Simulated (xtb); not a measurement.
**CH4AlFS2 (SMILES FC[S][AlH][SH]) at GFN2-xTB (alp 1, hydrogen mass 1 u, kpush 0.018, md dump 12 fs)**

Aim: molecular dynamics of CH4AlFS2. 

Program for the calculation: xtb 6.7.1.

5 further runs of the same task are left out: 1 that didn't finish, 4 set aside as unsound or not needed.

## (1) Starting point

The species is CH4AlFS2 (9 atoms), meant as a singlet with charge 0. As SMILES, `FC[S][AlH][SH]`. All atoms were displaced at random from a relaxed shape. The run starts from this shape.

Bond lengths: F1–C2 1.391 Å, C2–S3 1.607 Å, F1–Al4 2.044 Å, S3–Al4 2.246 Å, Al4–S5 2.143 Å, C2–H6 1.180 Å, C2–H7 1.087 Å, Al4–H8 1.602 Å, S5–H9 1.241 Å. Some angles: F1–C2–S3 117.2°, C2–F1–Al4 90.7°, C2–S3–Al4 78.5°, F1–Al4–S3 73.1°, F1–Al4–S5 109.9°, S3–Al4–S5 121.9°, F1–C2–H6 104.7°, F1–C2–H7 111.1°, S3–C2–H6 104.3°, S3–C2–H7 113.1°.

## (2) A short trajectory at GFN2-xTB (alp 1, hydrogen mass 1 u, kpush 0.018, md dump 12 fs)

Input file xcontrol:

```
$md
   temp=100
   time=0.3
   step=1
   dump=12
   hmass=1
   shake=0
   nvt=false
   sccacc=0.5
$metadyn
   kpush=0.018
   alp=1.0
$wall
   potential=logfermi
   sphere: 7.9, all
$end
```

Input file geom.xyz:

```xyz
9
CH4AlFS2
F      0.84090000    -0.29483800     0.85341600
C      1.35711400     0.25085000    -0.31678000
S      0.33035400     0.49354100    -1.52844200
Al    -0.96663700    -0.59514700    -0.05268300
S     -2.51023100     0.40086100     1.05060700
H      2.10217400    -0.56773100    -0.72640500
H      1.97723000     1.11775200    -0.10325300
H     -0.77653400    -2.17603900     0.11909200
H     -2.04426800     1.46535700     0.61484500
```

Started as:

```console
$ xtb geom.xyz --gfn 2 --metadyn 50 -u 0 -I xcontrol | tee out.txt
```

The log of the run:

```text
* xtb version 6.7.1
[...]
          :  # basis functions                  42          :
[...]
          :  # electrons                        30          :
[...]
          :  Hamiltonian                  GFN2-xTB          :
[...]
          :  net charge                          0          :
          :  unpaired electrons                  0          :
[...]
   *** convergence criteria satisfied after 14 iterations ***
[...]
         ::                     SUMMARY                     ::
         :::::::::::::::::::::::::::::::::::::::::::::::::::::
         :: total energy             -16.499658534265 Eh    ::
         :: gradient norm              0.200690458641 Eh/a0 ::
         :: HOMO-LUMO gap              4.379398676794 eV    ::
         ::.................................................::
         :: SCC energy               -16.610211994075 Eh    ::
         :: -> isotropic ES            0.048551345877 Eh    ::
         :: -> anisotropic ES          0.001323608024 Eh    ::
         :: -> anisotropic XC          0.000918467329 Eh    ::
         :: -> dispersion             -0.006566254982 Eh    ::
         :: repulsion energy           0.110553459708 Eh    ::
         :: add. restraining           0.000000000102 Eh    ::
         :: total charge              -0.000000000000 e     ::
         :::::::::::::::::::::::::::::::::::::::::::::::::::::
[...]
        15        2.0000           -0.3989611             -10.8563 (HOMO)
        16                         -0.2380211              -6.4769 (LUMO)
[...]
     #   Z          covCN         q      C6AA      α(0)
     1   9 F        1.440    -0.132    10.544     3.837
     2   6 C        4.035     0.179    17.683     5.973
     3  16 S        1.857    -0.295   153.805    20.874
     4  13 Al       3.619     0.432    91.985    19.544
     5  16 S        1.767    -0.372   157.358    21.114
     6   1 H        0.904     0.045     2.381     2.414
     7   1 H        0.927     0.065     2.136     2.285
     8   1 H        0.866    -0.153     7.914     4.406
     9   1 H        0.929     0.230     0.957     1.530
[...]
molecular dipole:
                 x           y           z       tot (Debye)
 q only:        0.801       0.475      -0.091
   full:        1.276       0.240       0.191       3.336
molecular quadrupole (traceless):
[...]
          | TOTAL ENERGY              -16.499658534265 Eh   |
          | GRADIENT NORM               0.200690458641 Eh/α |
          | HOMO-LUMO GAP               4.379398676794 eV   |
           -------------------------------------------------
[...]
```

Standard error:

```text
normal termination of xtb
```

Wall time 4.2 s (1 thread of Intel Xeon Platinum 8259CL at 2.50GHz (Skylake/Cascade Lake), shared host).

The path in brief:

```csv
step,potential energy change (eV)
0,0.0000
1,-0.6503
2,0.2329
3,-0.0763
4,0.0069
5,-0.1078
6,-0.0276
7,-0.0387
8,0.1373
9,0.0069
10,-0.0382
11,0.3362
12,-0.1170
13,0.3528
14,0.1653
15,0.2896
16,0.0588
17,0.2741
18,-0.0258
19,0.3998
20,-0.0245
21,0.2126
22,-0.0910
23,0.1571
24,-0.1535
```

## (3) Summary of results

At GFN2-xTB (alp 1, hydrogen mass 1 u, kpush 0.018, md dump 12 fs):

| quantity | value |
| --- | --- |
| potential energy of the last frame | -16.50503 Eh |
